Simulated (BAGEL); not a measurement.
# One shape, several levels: GeHBr (SMILES [GeH][Br])

We compute a comparison of 4 runs (B3LYP/6-31G*, B3LYP/def2-TZVPP, PBE0/def2-TZVPP, RI-MP2/def2-TZVPP) of GeHBr. 

The results are computed with BAGEL 1.2.2.

### Step 1. The molecule

GeHBr: 3 atoms, total charge 0, spin state singlet. As SMILES, `[GeH][Br]`. The coordinates come from a PBE0-D4/def2-TZVP relaxation.

Bond lengths: Ge1–Br2 2.339 Å, Ge1–H3 1.598 Å. Angles: Br2–Ge1–H3 93.3°.

### Step 2. A single-point energy at B3LYP/6-31G(d) (density fitting with qzvpp-jkfit, spherical functions) (run 1)

Input file calc.json:

```json
{ "bagel" : [

{
  "title" : "molecule",
  "basis" : "6-31gs.json",
  "df_basis" : "qzvpp-jkfit",
  "angstrom" : "true",
  "geometry" : [
    { "atom" : "Ge", "xyz" : [       0.359400,      -0.859900,       0.094000 ] },
    { "atom" : "Br", "xyz" : [       0.673600,       1.417200,       0.525900 ] },
    { "atom" : "H", "xyz" : [      -1.044000,      -0.622200,      -0.633200 ] }
  ]
},

{ "title" : "ks", "xc_func" : "b3lyp", "charge" : 0 },

{ "title" : "print", "file" : "orbitals.molden", "orbitals" : "true" }

]}
```

The basis set 6-31G* is read from a file made from the Basis Set Exchange's data (not shown).

Command:

```console
BAGEL_NUM_THREADS=1 BAGEL calc.json > calc.out
```

The log of the run:

```text
* using 1 threads per process

  ===============================================================
  ===============================================================

  *** Geometry ***

  { "atom" : "Ge", "xyz" : [      0.679168,     -1.624975,      0.177634 ] },
  { "atom" : "Br", "xyz" : [      1.272920,      2.678120,      0.993807 ] },
  { "atom" : "H", "xyz" : [     -1.972874,     -1.175788,     -1.196575 ] },

  Number of auxiliary basis functions:      550

  Since a DF basis is specified, we compute 2- and 3-index integrals:
    o Being stored without compression. Storage requirement is 0.019 GB

  Number of basis functions:       66
  Number of electrons      :       68

    * METHOD: MOLECULE                             0.74

  *** Kohn-Sham DFT ***

    * Removing 3609 points whose weight is below 1.00e-10
    * Grid points: 41109

  === Nuclear Repulsion ===
   270.3653676676

       - DIIS with orbital gradients will be used.

  === KS iteration (b3lyp / 6-31gs.json) ===
      0      -4556.94875744          0.22990701           0.45
      1      -4322.93632525          0.41424924           0.43
      2      -4307.69094435          0.10794763           0.41
      3      -4181.21813480          0.16900426           0.33
      4      -4449.77754461          0.20900642           0.40
      5      -4613.63572249          0.21483660           0.41
      6      -4621.90667211          0.19141188           0.40
      7      -4622.69199794          0.19037915           0.32
      8      -4250.46513319          0.14228127           0.41
      9      -4456.52436385          0.27309786           0.33
     10      -4445.17875120          0.31355721           0.40
     11      -4445.46776418          0.30856320           0.41
     12      -4456.51073176          0.28266085           0.42
     13      -4458.30190322          0.24057326           0.41
     14      -4250.51601142          0.15358256           0.42
     15      -4622.37172329          0.18599195           0.42
     16      -4633.44048331          0.17344390           0.42
     17      -4465.00744936          0.27828179           0.42
     18      -4626.94790246          0.19321173           0.32
     19      -4454.94651811          0.30511565           0.42
     20      -4445.68130821          0.35710333           0.43
     21      -4542.12819625          0.21835644           0.43
     22      -4648.34357425          0.11858513           0.44
     23      -4651.18698783          0.01016293           0.37
     24      -4651.22798705          0.00757846           0.38
     25      -4651.25593396          0.00142681           0.38
     26      -4651.25637975          0.00103141           0.38
     27      -4651.25690060          0.00008988           0.38
     28      -4651.25690269          0.00005498           0.35
     29      -4651.25690399          0.00000702           0.48
     30      -4651.25690401          0.00000160           0.43
     31      -4651.25690401          0.00000024           0.40
     32      -4651.25690401          0.00000009           0.41
     33      -4651.25690401          0.00000002           0.42
     34      -4651.25690401          0.00000001           0.42
     35      -4651.25690401          0.00000000           0.47
    * SCF iteration converged.

    * Permanent dipole moment:
           (    0.150175,     0.663752,     0.157406) a.u.

    * METHOD: KS                                  14.85

    * METHOD: PRINT                                0.01

  ===============================================================
```

Run time: 16 s. Hardware: 1 thread of Intel Xeon at 2.50GHz (Skylake/Cascade Lake), shared host.

### Step 3. The energy at B3LYP/def2-TZVPP (density fitting with qzvpp-jkfit) (run 2)

Input file calc.json:

```json
{ "bagel" : [

{
  "title" : "molecule",
  "basis" : "tzvpp",
  "df_basis" : "qzvpp-jkfit",
  "angstrom" : true,
  "geometry" : [
    { "atom" : "Ge", "xyz" : [    0.359400,   -0.859900,    0.094000 ] },
    { "atom" : "Br", "xyz" : [    0.673600,    1.417200,    0.525900 ] },
    { "atom" : "H", "xyz" : [   -1.044000,   -0.622200,   -0.633200 ] }
  ]
},
{ "title" : "ks", "xc_func" : "b3lyp" },
{ "title" : "print", "file" : "orbitals.molden", "orbitals" : true }

]}
```

Command:

```console
BAGEL_NUM_THREADS=1 BAGEL calc.json > calc.out
```

The log of the run:

```text
* using 1 threads per process

  ===============================================================
  ===============================================================

  *** Geometry ***

  { "atom" : "Ge", "xyz" : [      0.679168,     -1.624975,      0.177634 ] },
  { "atom" : "Br", "xyz" : [      1.272920,      2.678120,      0.993807 ] },
  { "atom" : "H", "xyz" : [     -1.972874,     -1.175788,     -1.196575 ] },

  Number of auxiliary basis functions:      550

  Since a DF basis is specified, we compute 2- and 3-index integrals:
    o Being stored without compression. Storage requirement is 0.053 GB

  Number of basis functions:      110
  Number of electrons      :       68

    * METHOD: MOLECULE                             0.80

  *** Kohn-Sham DFT ***

    * Removing 3609 points whose weight is below 1.00e-10
    * Grid points: 41109

  === Nuclear Repulsion ===
   270.3653676676

       - DIIS with orbital gradients will be used.

  === KS iteration (b3lyp / tzvpp) ===
      0      -4567.59317748          0.16070474           0.69
      1      -4372.70388202          0.47727261           0.69
      2      -4579.35030589          0.15444580           0.66
      3      -4531.44338894          0.29945451           0.68
      4      -4560.60998829          0.23955743           0.58
      5      -4647.82101166          0.10780970           0.54
      6      -4604.20888495          0.38839194           0.69
      7      -4598.45682484          0.27210350           0.69
      8      -4640.85151409          0.08952761           0.68
      9      -4648.85729140          0.05271347           0.68
     10      -4651.61839651          0.01881454           0.48
     11      -4651.77236963          0.01059630           0.57
     12      -4651.84172277          0.00357884           0.63
     13      -4651.85214918          0.00060232           0.76
     14      -4651.85232033          0.00020111           0.72
     15      -4651.85234621          0.00003980           0.75
     16      -4651.85234702          0.00000933           0.67
     17      -4651.85234708          0.00000400           0.72
     18      -4651.85234709          0.00000197           0.66
     19      -4651.85234709          0.00000029           0.76
     20      -4651.85234709          0.00000008           0.71
     21      -4651.85234709          0.00000004           0.66
     22      -4651.85234709          0.00000001           0.78
     23      -4651.85234709          0.00000000           0.78
    * SCF iteration converged.

    * Permanent dipole moment:
           (    0.065600,     0.674432,     0.113152) a.u.

    * METHOD: KS                                  16.75

    * METHOD: PRINT                                0.03

  ===============================================================
```

It took 18 s on 1 thread of Intel Xeon at 2.50GHz (Skylake/Cascade Lake), shared host; peak memory 0.31 GiB.

Run 3 isn't shown in full; the table further down has it.

### Step 4. A single-point energy at RI-MP2/def2-TZVPP (density fitting with qzvpp-jkfit) (run 4)

Input file input.json:

```json
{ "bagel" : [

{
  "title" : "molecule",
  "basis" : "tzvpp",
  "df_basis" : "qzvpp-jkfit",
  "angstrom" : true,
  "geometry" : [
    { "atom" : "Ge", "xyz" : [    0.359400,   -0.859900,    0.094000 ] },
    { "atom" : "Br", "xyz" : [    0.673600,    1.417200,    0.525900 ] },
    { "atom" : "H", "xyz" : [   -1.044000,   -0.622200,   -0.633200 ] }
  ]
},
{ "title" : "hf" },
{ "title" : "mp2", "ncore" : 18 }

]}
```

Command:

```console
BAGEL_NUM_THREADS=1 BAGEL input.json > input.out
```

The log of the run:

```text
* using 1 threads per process

  ===============================================================
  ===============================================================

  *** Geometry ***

  { "atom" : "Ge", "xyz" : [      0.679168,     -1.624975,      0.177634 ] },
  { "atom" : "Br", "xyz" : [      1.272920,      2.678120,      0.993807 ] },
  { "atom" : "H", "xyz" : [     -1.972874,     -1.175788,     -1.196575 ] },

  Number of auxiliary basis functions:      550

  Since a DF basis is specified, we compute 2- and 3-index integrals:
    o Being stored without compression. Storage requirement is 0.053 GB

  Number of basis functions:      110
  Number of electrons      :       68

    * METHOD: MOLECULE                             1.01

  *** RHF ***

  === Nuclear Repulsion ===
   270.3653676676

      * DIIS with orbital gradients will be used.

  === RHF iteration (tzvpp) ===
      0      -4648.34127431          0.00639084           0.25
      1      -4648.37637013          0.00315058           0.29
      2      -4648.38354376          0.00073414           0.31
      3      -4648.38423246          0.00024554           0.30
      4      -4648.38432650          0.00008552           0.29
      5      -4648.38433737          0.00003492           0.25
      6      -4648.38433962          0.00001591           0.26
      7      -4648.38434014          0.00000417           0.25
      8      -4648.38434016          0.00000155           0.29
      9      -4648.38434017          0.00000061           0.25
     10      -4648.38434017          0.00000022           0.24
     11      -4648.38434017          0.00000008           0.31
     12      -4648.38434017          0.00000003           0.30
     13      -4648.38434017          0.00000001           0.30
     14      -4648.38434017          0.00000000           0.28
    * SCF iteration converged.

    * Permanent dipole moment:
           (    0.157195,     0.782406,     0.174876) a.u.

    * METHOD: HF                                   5.19

  *** RHF ***

  === Nuclear Repulsion ===
   270.3653676676

      * DIIS with orbital gradients will be used.

  === RHF iteration (tzvpp) ===
      0      -4648.38434017          0.00000000           0.27
    * SCF iteration converged.

    * Permanent dipole moment:
           (    0.157195,     0.782406,     0.174876) a.u.

  === DF-MP2 calculation ===

    * freezing 18 orbitals
    * 3-index integral transformation done
    * assembly done

      MP2 correlation energy:   -0.5019828167      0.17

      MP2 total energy:       -4648.8863229845

    * METHOD: MP2                                  0.75

  ===============================================================
```

It took 7.8 s on 1 thread of Intel Xeon at 2.50GHz (Skylake/Cascade Lake), shared host.

### Step 5. Overview of the runs

```tsv
run	level	frozen core orbitals	energy (Eh)	dipole moment (D)	HOMO energy (eV)	LUMO energy (eV)	wall time
1	B3LYP/6-31G* (density fitting with qzvpp-jkfit, spherical functions)	–	-4651.256904	1.78	-6.88	-3.36	16 s
2	B3LYP/def2-TZVPP (density fitting with qzvpp-jkfit)	–	-4651.852347	1.75	-6.91	-3.35	18 s
3	PBE0/def2-TZVPP (density fitting with qzvpp-jkfit)	–	-4651.211662	1.72	-7.09	-3.13	17 s
4	RI-MP2/def2-TZVPP (density fitting with qzvpp-jkfit)	18	-4648.886323	–	–	–	7.8 s
```

### Step 6. Results

| quantity | value |
| --- | --- |
| run 4: total energy | -4648.88632 Eh |
| run 4: correlation energy (18 core orbitals frozen) | -502.0 mEh |

Over runs 1, 2, 3 the dipole moment (its size) runs from 1.72 D (PBE0/def2-TZVPP) to 1.78 D (B3LYP/6-31G*). The two ends differ in method and basis. Over runs 1, 2, 3 the HOMO–LUMO gap runs from 3.53 eV (B3LYP/6-31G*) to 3.97 eV (PBE0/def2-TZVPP). Totals of different functionals can't be ranked against each other. All runs together took 60 s, the longest 18 s.
